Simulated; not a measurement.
# Y2Cl3: the cost of one run

Program: an electronic-structure code. Level of theory: DFT PBE, scalar-relativistic, plane waves, PAW. These are calculated values, not measurements.

## Step 1: The structure to begin with

It takes space group I4/mmm (No. 139, tetragonal). The conventional cell has a = 3.742 Å, b = 3.742 Å, c = 17.022 Å, α = 90.00°, β = 90.00°, γ = 90.00°. Y (site symmetry 4mm) has 9 Cl at 3.04 to 3.35 Å as nearest neighbours. Cl (site symmetry 4/mmm) has 8 Y at 3.22 Å as nearest neighbours. Cl (site symmetry 4mm) is surrounded by 5 Y at 3.04 to 3.35 Å.

As a file:

```
Y Cl
1.0
    -1.87095    1.87095    8.51120
     1.87095   -1.87095    8.51120
     1.87095    1.87095   -8.51120
Y Cl
2 3
Cartesian
  0.0000 0.0000 6.6837
  0.0000 0.0000 10.3387
  0.0000 0.0000 0.0000
  0.0000 0.0000 3.3325
  0.0000 0.0000 13.6899
```

Recipe of the guess: species swapped into a database cell of Al3Os2 (I4/mmm, No. 139), with Cl on the Al sites and Y on the Os sites. Its size is a rough estimate.

## Step 2: Probe: one point on a coarse mesh

input.yaml reads:

```yaml
crystal:
  lattice:
    - [-1.87094631, 1.87094631, 8.5112003]
    - [1.87094631, -1.87094631, 8.5112003]
    - [1.87094631, 1.87094631, -8.5112003]
  atoms:
    - { symbol: "Y", position: [0.39264289, 0.39264289, 0.0] }
    - { symbol: "Y", position: [0.60735711, 0.60735711, 0.0] }
    - { symbol: Cl, position: [0.0, 0.0, 0.0] }
    - { symbol: Cl, position: [0.19576897, 0.19576897, 0.0] }
    - { symbol: Cl, position: [0.80423103, 0.80423103, 0.0] }
basis:
  ecutwfc: 420
kpoints:
  mp_grid: { grid: [6, 6, 6] }
hamiltonian:
  xc: pbe
scf:
  occupations: { method: gaussian, width: 0.1 }
  lower_state_search: "off"
output:
  forces: true
  stress: true
  eigenvalues: true
```

Run with:

```console
$ dft run input.yaml --threads 1 --pin off --max-ram 2560MiB --backend cpu --events-out ev --progress --plain --runs-dir out
```

Q: Estimate wall time and peak memory on 1 thread of Intel Xeon Platinum 8488C (Sapphire Rapids), shared host.

About 4.2 s, with a peak of 0.45 GiB.
